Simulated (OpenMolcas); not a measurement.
**HF/STO-3G run of Be2S2 ((BeS)2 ring)**

We compute energy and forces of Be2S2 ((BeS)2 ring). 

Program for the calculation: OpenMolcas 26.06.

3 further runs of the same task are left out: 3 set aside as unsound or not needed.

## (1) Starting point

Be2S2 has 4 atoms, charge 0, and is taken as a singlet. Geometry: a GFN2-xTB relaxation, a rough one for these elements and not checked as a minimum.

Bond lengths: Be1–S2 1.971 Å, S2–Be3 1.976 Å, Be1–S4 1.975 Å, Be3–S4 1.972 Å. Angles: Be1–S2–Be3 60.4°, S2–Be1–S4 119.6°, S2–Be3–S4 119.6°, Be1–S4–Be3 60.4°.

## (2) Energy and forces at HF/STO-3G

geom.xyz reads:

```xyz
4

Be    -0.163610     0.458440    -0.865020
S      1.547970     0.711670     0.078920
Be     0.163550    -0.458440     0.865820
S     -1.547910    -0.711670    -0.079720
```

test.inp reads:

```
* Be2S2 Hartree-Fock
>>> EXPORT MOLCAS_PRINT=2

&GATEWAY
  BasLib
  $CurrDir
  Coord
  geom.xyz
  Basis
  STO-3G
  Group
  NoSym

&SEWARD

&SCF
  Thresholds
  1e-10 1e-07 1e-07 1e-05
  PrOrbitals
  1 2

&ALASKA
```

The basis set STO-3G is read from a file made from the Basis Set Exchange's data (not shown).

The run is started by

```console
export MOLCAS_MEM=1860
pymolcas test.inp > test.log
```

Standard output:

```text
--- Start Module: gateway ---

                                              &GATEWAY

                       available to each process: 1.9 GB of memory, 1 thread

 Basis Set     1 Label: BE.STO-3G
 Basis set is read from library:.
 basistype.tbl is not found

 Basis Set     2 Label: S.STO-3G
 Basis set is read from library:.
 basistype.tbl is not found

 Basis Set     3 Label: BE.STO-3G
 Basis set is read from library:.
 basistype.tbl is not found

 Basis Set     4 Label: S.STO-3G
 Basis set is read from library:.
 basistype.tbl is not found

++    Symmetry information:
      ---------------------

                    Character Table for C1

                             E
                    a        1  x, y, xy, Rz, z, xz, Ry, yz, Rx, I
--

++    Basis set information:
      ----------------------

      Basis set label: BE.STO-3G.........

      Electronic valence basis set:
      ------------------
      Associated Effective Charge   4.000000 au
      Associated Actual Charge      4.000000 au
      Nuclear Model: Point charge

      Shell  nPrim  nBasis  Cartesian Spherical Contaminant
         s       6       2        X
         p       3       1        X

      Basis set label: S.STO-3G.........

      Electronic valence basis set:
      ------------------
      Associated Effective Charge  16.000000 au
      Associated Actual Charge     16.000000 au
      Nuclear Model: Point charge

      Shell  nPrim  nBasis  Cartesian Spherical Contaminant
         s       9       3        X
         p       6       2        X

      Basis set label: BE.STO-3G.........

      Electronic valence basis set:
      ------------------
      Associated Effective Charge   4.000000 au
      Associated Actual Charge      4.000000 au
      Nuclear Model: Point charge

      Shell  nPrim  nBasis  Cartesian Spherical Contaminant
         s       6       2        X
         p       3       1        X

      Basis set label: S.STO-3G.........

      Electronic valence basis set:
      ------------------
      Associated Effective Charge  16.000000 au
      Associated Actual Charge     16.000000 au
      Nuclear Model: Point charge

      Shell  nPrim  nBasis  Cartesian Spherical Contaminant
         s       9       3        X
         p       6       2        X
--

++    Molecular structure info:
      -------------------------

                    ************************************************
                    **** Cartesian Coordinates / bohr, angstrom ****
                    ************************************************

     Center  Label                x              y              z                     x              y              z
        1      BE1             -0.309178       0.866326      -1.634651             -0.163610       0.458440      -0.865020
        2      S2               2.925239       1.344861       0.149137              1.547970       0.711670       0.078920
        3      BE3              0.309065      -0.866326       1.636163              0.163550      -0.458440       0.865820
        4      S4              -2.925126      -1.344861      -0.150649             -1.547910      -0.711670      -0.079720

                    ***************************************
                    *    InterNuclear Distances / bohr    *
                    ***************************************

               1 BE1           2 S2            3 BE3           4 S4
    1 BE1      0.000000
    2 S2       3.724561        0.000000
    3 BE3      3.752670        3.734296        0.000000
    4 S4       3.732934        6.446026        3.725813        0.000000

                    *******************************************
                    *    InterNuclear Distances / angstrom    *
                    *******************************************

               1 BE1           2 S2            3 BE3           4 S4
    1 BE1      0.000000
    2 S2       1.970953        0.000000
    3 BE3      1.985827        1.976104        0.000000
    4 S4       1.975384        3.411090        1.971615        0.000000
--

            Nuclear Potential Energy            112.62184672 au

--- Stop Module: gateway /rc=_RC_ALL_IS_WELL_ ---

--- Start Module: seward ---

                                              &SEWARD

                       available to each process: 1.9 GB of memory, 1 thread

               SEWARD will generate:
                  Multipole Moment integrals up to order  2
                  Kinetic Energy integrals
                  Nuclear Attraction integrals (point charge)
                  One-Electron Hamiltonian integrals
                  Velocity integrals
                  Orbital angular momentum around (  0.0000   0.0000  -0.0004 )
                  Velocity quadrupole around (  0.0000   0.0000  -0.0004 )
                  Two-Electron Repulsion integrals

                   Integrals are discarded if absolute value <: 1.00E-14
                   Integral cutoff threshold is set to       <: 1.00E-16

            Nuclear Potential Energy            112.62184672 au

      Basis set specifications :
      Symmetry species         a
      Basis functions           28

--- Stop Module: seward /rc=_RC_ALL_IS_WELL_ ---

--- Start Module: scf ---

                                                &SCF

                       available to each process: 1.9 GB of memory, 1 thread

++    Input section:
      --------------

      Header of the integral files:

      Cartesian coordinates in angstrom:
      -----------------------------------------------------
      No.  Label        X            Y            Z
      -----------------------------------------------------
       1   BE1       -0.16361000   0.45844000  -0.86502000
       2   S2         1.54797000   0.71167000   0.07892000
       3   BE3        0.16355000  -0.45844000   0.86582000
       4   S4        -1.54791000  -0.71167000  -0.07972000
      -----------------------------------------------------
      Nuclear repulsion energy =  112.62184672
--

++    Orbital specifications:
      -----------------------

      Symmetry species               1
                                     a
      Frozen orbitals                0
      Occupied orbitals             20
      Secondary orbitals             8
      Deleted orbitals               0
      Total number of orbitals      28
      Number of basis functions     28
--

      Molecular charge                           0.000

++    Optimization specifications:
      ----------------------------

      SCF Algorithm: Conventional
      Minimized density differences are used
      Number of density matrices in core                 5
      Maximum number of NDDO SCF iterations            400
      Maximum number of HF SCF iterations              400
      Threshold for SCF energy change             1.00E-10
      Threshold for density matrix                1.00E-07
      Threshold for Fock matrix                   1.00E-07
      Threshold for linear dependence             1.00E-09
      Threshold at which DIIS is turned on        1.50E-01
      Maximum depth in the DIIS procedure                5
      Maximum depth in the BFGS Hessian update          30
      Threshold at which QNR/C2DIIS is turned on  7.50E-02
      Threshold for Norm(delta) (QNR/C2DIIS)      1.00E-05
      All orbitals punched on: SCFORB
--

      Input vectors read from INPORB
      Orbital file label: *Guess orbitals

++ Convergence information
                                   SCF        iterations: Energy and convergence statistics

Iter     Tot. SCF        One-elec.       Two-elec.     Energy      Max Dij or  Max Fij      DNorm      TNorm      AccCon     Time
         Energy          Energy          Energy        Change      Delta Norm                                                in Sec.
   1  -814.250610766 -1367.764576491   440.892119008   0.00E+00    9.83E-01*   2.94E-01*    1.04E+01   1.16E+02   None         0.
   2  -814.421195572 -1345.805144701   418.762102412  -1.71E-01*   1.34E-01*   1.53E-01*    6.15E+00   1.13E+02   EDIIS        0.
   3  -815.311656326 -1361.505609850   433.572106807  -8.90E-01*   3.88E-02*   5.47E-02*    2.45E+00   1.15E+02   c2DIIS       0.
   4  -815.372291313 -1359.752054244   431.757916215  -6.06E-02*   9.58E-02*   4.28E-02*    2.70E-01   1.15E+02   QNRc2DIIS    0.
   5  -815.381688894 -1358.273103392   430.269567782  -9.40E-03*   2.98E-02*   1.90E-02*    7.83E-02   1.15E+02   QNRc2DIIS    0.
   6  -815.383513024 -1358.617774952   430.612415212  -1.82E-03*   1.45E-02*   4.37E-03*    8.84E-02   1.15E+02   QNRc2DIIS    0.
   7  -815.383674013 -1358.613760010   430.608239280  -1.61E-04*   2.06E-03*   4.80E-04*    1.30E-02   1.15E+02   QNRc2DIIS    0.
   8  -815.383677322 -1358.619069547   430.613545508  -3.31E-06*   2.05E-04*   7.85E-05*    2.82E-03   1.15E+02   QNRc2DIIS    0.
   9  -815.383677366 -1358.616891397   430.611367315  -4.37E-08*   2.95E-05*   1.43E-05*    6.28E-04   1.15E+02   QNRc2DIIS    0.
  10  -815.383677367 -1358.617271671   430.611747587  -1.69E-09*   4.54E-06    1.73E-06*    3.36E-05   1.15E+02   QNRc2DIIS    0.
  11  -815.383677367 -1358.617287048   430.611762964  -2.76E-11    1.97E-06    5.78E-07*    3.35E-05   1.15E+02   QNRc2DIIS    0.
  12  -815.383677367 -1358.617287189   430.611763105  -3.18E-12    3.76E-07    1.45E-07*    5.26E-04   1.15E+02   QNRc2DIIS    0.
  13  -815.383677367 -1358.617287652   430.611763568   1.14E-13*   1.03E-07    2.88E-08     1.30E-02   1.15E+02   QNRc2DIIS    0.
  14  -815.383677367 -1358.617287790   430.611763706   0.00E+00    3.44E-08    6.32E-09     5.29E-03   1.15E+02   QNRc2DIIS    0.

       Convergence after  14 Iterations
--

 *****************************************************************************************************************************
 *                                             SCF/KS-DFT Program, Final results                                             *
 *                                                       Final Results                                                       *
 *****************************************************************************************************************************

::    Total SCF energy                               -815.3836773675
      One-electron energy                           -1358.6172877902
      Two-electron energy                             430.6117637061
      Nuclear repulsion energy                        112.6218467166
      Kinetic energy (interpolated)                   805.5582749198
      Virial theorem                                    1.0121970101
      Total spin, S(S+1)                                0.0000000000
      Total spin, S                                     0.0000000000
      Max non-diagonal density matrix element           0.0000000443
      Max non-diagonal Fock matrix element              0.0000000039

      All orbitals with orbital energies smaller than  E(LUMO)+0.5 are printed

++    Molecular orbitals:
      -------------------

      Title: SCF orbitals

      Molecular orbitals for symmetry species 1: a

      Basis set list:
        1 BE1    1s                 11 S2     2py                21 S4     1s
        2 BE1    1s                 12 S2     2py                22 S4     1s
        3 BE1    2px                13 S2     2pz                23 S4     2px
        4 BE1    2py                14 S2     2pz                24 S4     2px
        5 BE1    2pz                15 BE3    1s                 25 S4     2py
        6 S2     1s                 16 BE3    1s                 26 S4     2py
        7 S2     1s                 17 BE3    2px                27 S4     2pz
        8 S2     1s                 18 BE3    2py                28 S4     2pz
        9 S2     2px                19 BE3    2pz
       10 S2     2px                20 S4     1s

  Index Energy  Occupation Coefficients ...

    1  -90.7137    2.0000          6 S2     1s     (-0.530),    20 S4     1s     ( 0.841),

    2  -90.7136    2.0000          6 S2     1s     (-0.841),    20 S4     1s     (-0.530),

    3   -8.6143    2.0000          7 S2     1s     (-0.733),    21 S4     1s     ( 0.747),

    4   -8.6140    2.0000          7 S2     1s     ( 0.747),    21 S4     1s     ( 0.733),

    5   -6.2448    2.0000          9 S2     2px    (-0.625),    23 S4     2px    ( 0.634),

    6   -6.2447    2.0000         11 S2     2py    ( 0.314),    13 S2     2pz    (-0.602),    25 S4     2py    (-0.320),    27 S4     2pz    ( 0.611),

    7   -6.2444    2.0000          9 S2     2px    (-0.639),    23 S4     2px    (-0.629),

    8   -6.2444    2.0000         11 S2     2py    (-0.330),    13 S2     2pz    ( 0.610),    25 S4     2py    (-0.325),    27 S4     2pz    ( 0.601),

    9   -6.2428    2.0000         11 S2     2py    (-0.542),    13 S2     2pz    (-0.337),    25 S4     2py    (-0.550),    27 S4     2pz    (-0.342),

   10   -6.2424    2.0000         11 S2     2py    ( 0.550),    13 S2     2pz    ( 0.342),    25 S4     2py    (-0.542),    27 S4     2pz    (-0.338),

   11   -4.5310    2.0000          1 BE1    1s     ( 0.519),    15 BE3    1s     ( 0.843),

   12   -4.5305    2.0000          1 BE1    1s     (-0.843),    15 BE3    1s     ( 0.519),

   13   -0.8378    2.0000          8 S2     1s     ( 0.584),    22 S4     1s     ( 0.584),

   14   -0.8008    2.0000          8 S2     1s     (-0.642),    22 S4     1s     ( 0.642),

   15   -0.4076    2.0000          2 BE1    1s     (-0.281),     8 S2     1s     ( 0.449),    10 S2     2px    ( 0.385),    16 BE3    1s     (-0.281),
                                  22 S4     1s     ( 0.449),    24 S4     2px    (-0.385),

   16   -0.3317    2.0000          2 BE1    1s     (-0.520),    14 S2     2pz    ( 0.411),    16 BE3    1s     ( 0.520),    28 S4     2pz    ( 0.411),

   17   -0.3211    2.0000          3 BE1    2px    (-0.354),    12 S2     2py    (-0.228),    14 S2     2pz    ( 0.432),    17 BE3    2px    ( 0.354),
                                  26 S4     2py    ( 0.228),    28 S4     2pz    (-0.431),

   18   -0.3156    2.0000          4 BE1    2py    ( 0.235),    12 S2     2py    ( 0.433),    14 S2     2pz    ( 0.269),    18 BE3    2py    ( 0.234),
                                  26 S4     2py    ( 0.432),    28 S4     2pz    ( 0.269),

   19   -0.2852    2.0000          8 S2     1s     (-0.310),    10 S2     2px    (-0.518),    22 S4     1s     ( 0.310),    24 S4     2px    (-0.518),

   20   -0.2164    2.0000         12 S2     2py    (-0.574),    14 S2     2pz    (-0.357),    26 S4     2py    ( 0.573),    28 S4     2pz    ( 0.357),

   21    0.1175    0.0000          2 BE1    1s     ( 0.517),     5 BE1    2pz    (-0.459),    16 BE3    1s     ( 0.518),    19 BE3    2pz    ( 0.460),

   22    0.2234    0.0000          2 BE1    1s     (-0.434),     5 BE1    2pz    ( 0.395),    12 S2     2py    ( 0.240),    14 S2     2pz    (-0.453),
                                  16 BE3    1s     ( 0.432),    19 BE3    2pz    ( 0.395),    26 S4     2py    ( 0.240),    28 S4     2pz    (-0.453),

   23    0.2490    0.0000          4 BE1    2py    (-0.460),     5 BE1    2pz    (-0.287),    12 S2     2py    ( 0.411),    14 S2     2pz    ( 0.256),
                                  18 BE3    2py    (-0.465),    19 BE3    2pz    (-0.289),    26 S4     2py    ( 0.411),    28 S4     2pz    ( 0.256),

   24    0.2764    0.0000          4 BE1    2py    (-0.638),     5 BE1    2pz    (-0.398),    18 BE3    2py    ( 0.635),    19 BE3    2pz    ( 0.395),

   25    0.4616    0.0000          2 BE1    1s     (-0.519),     5 BE1    2pz    (-0.377),     8 S2     1s     ( 0.515),    10 S2     2px    (-0.671),
                                  16 BE3    1s     (-0.519),    19 BE3    2pz    ( 0.379),    22 S4     1s     ( 0.515),    24 S4     2px    ( 0.671),

   26    0.5271    0.0000          3 BE1    2px    (-0.759),    14 S2     2pz    (-0.586),    17 BE3    2px    ( 0.771),    28 S4     2pz    ( 0.587),

   27    0.5688    0.0000          3 BE1    2px    ( 0.785),     8 S2     1s     (-0.667),    10 S2     2px    ( 0.558),    17 BE3    2px    ( 0.772),
                                  22 S4     1s     ( 0.667),    24 S4     2px    ( 0.556),

--

++    Molecular charges:
      ------------------

      Mulliken charges per centre and basis function type
      ---------------------------------------------------

                BE1     S2      BE3     S4
      1s       2.8125  5.8800  2.8126  5.8800
      2px      0.6452  3.3186  0.6452  3.3188
      2pz      0.2069  3.2833  0.2066  3.2832
      2py      0.3603  3.4935  0.3600  3.4933
      Total    4.0249 15.9754  4.0243 15.9754

      N-E     -0.0249  0.0246 -0.0243  0.0246

      Total electronic charge=   40.000000

      Total            charge=   -0.000000
--

++    Molecular properties:
      ---------------------

      Charge (e):
                      =   -0.0000
      Dipole Moment (debye):
      Origin of the operator (angstrom)=    0.0000    0.0000   -0.0002
                   X=  1.5249E-04               Y= -1.1079E-03               Z=  4.5415E-03           Total=  4.6772E-03
      Quadrupole Moment (debye*angstrom):
      Origin of the operator (angstrom)=    0.0000    0.0000   -0.0002
                  XX= -3.7442E+01              XY= -3.0652E+00              XZ=  8.2855E-01              YY= -3.1775E+01
                  YZ= -3.1942E+00              ZZ= -2.6473E+01
      In traceless form (debye*angstrom)
                  XX= -8.3181E+00              XY= -4.5978E+00              XZ=  1.2428E+00              YY=  1.8233E-01
                  YZ= -4.7914E+00              ZZ=  8.1358E+00
--

--- Stop Module: scf /rc=_RC_ALL_IS_WELL_ ---

--- Start Module: alaska ---

                                              &ALASKA

                       available to each process: 1.9 GB of memory, 1 thread

                     Threshold for contributions to the gradient: 1.000E-07

                    ********************************************
                    * Symmetry Adapted Cartesian Displacements *
                    ********************************************

           Irreducible representation : a
           Basis function(s) of irrep: x, y, xy, Rz, z, xz, Ry, yz, Rx, I

 Basis Label        Type   Center Phase
   1   BE1          x         1     1
   2   BE1          y         1     1
   3   BE1          z         1     1
   4   S2           x         2     1
   5   S2           y         2     1
   6   S2           z         2     1
   7   BE3          x         3     1
   8   BE3          y         3     1
   9   BE3          z         3     1
  10   S4           x         4     1
  11   S4           y         4     1
  12   S4           z         4     1

                     No automatic utilization of translational and rotational invariance of the energy is employed.

 Conventional ERI gradients!

 **************************************************
 *              Molecular gradients               *
 **************************************************

  Irreducible representation: a
 ------------------------------------------------------------------------------------------
                              X                       Y                       Z
 ------------------------------------------------------------------------------------------
  BE1              -3.77354117642725E-03    1.16124434552729E-02   -2.15659079540877E-02
  S2                5.83205247859979E-02    2.69560688861787E-02    2.69538144695469E-03
  BE3               3.77745297819509E-03   -1.16723845490796E-02    2.17920217405858E-02
  S4               -5.83244365877356E-02   -2.68961277923871E-02   -2.92149523345320E-03
 ------------------------------------------------------------------------------------------

--- Stop Module: alaska /rc=_RC_ALL_IS_WELL_ ---

.##################.
.# Happy landing! #.
.##################.

    Timing: Wall=2.34 User=1.92 System=0.41
```

Run time: 2.6 s. Hardware: 1 thread of Intel Xeon Platinum 8259CL at 2.50GHz (Skylake/Cascade Lake), shared host; peak memory 0.37 GiB.

## (3) What came out

At HF/STO-3G:

```
                quantity          value
            total energy  -815.38368 Eh
           dipole moment         0.00 D
             HOMO energy       -5.89 eV
             LUMO energy        3.20 eV
           HOMO–LUMO gap        9.09 eV
largest force on an atom     3.307 eV/Å
```

What this shows: The largest force is 3.31 eV/Å: the shape isn't a stationary point for this species at this level.
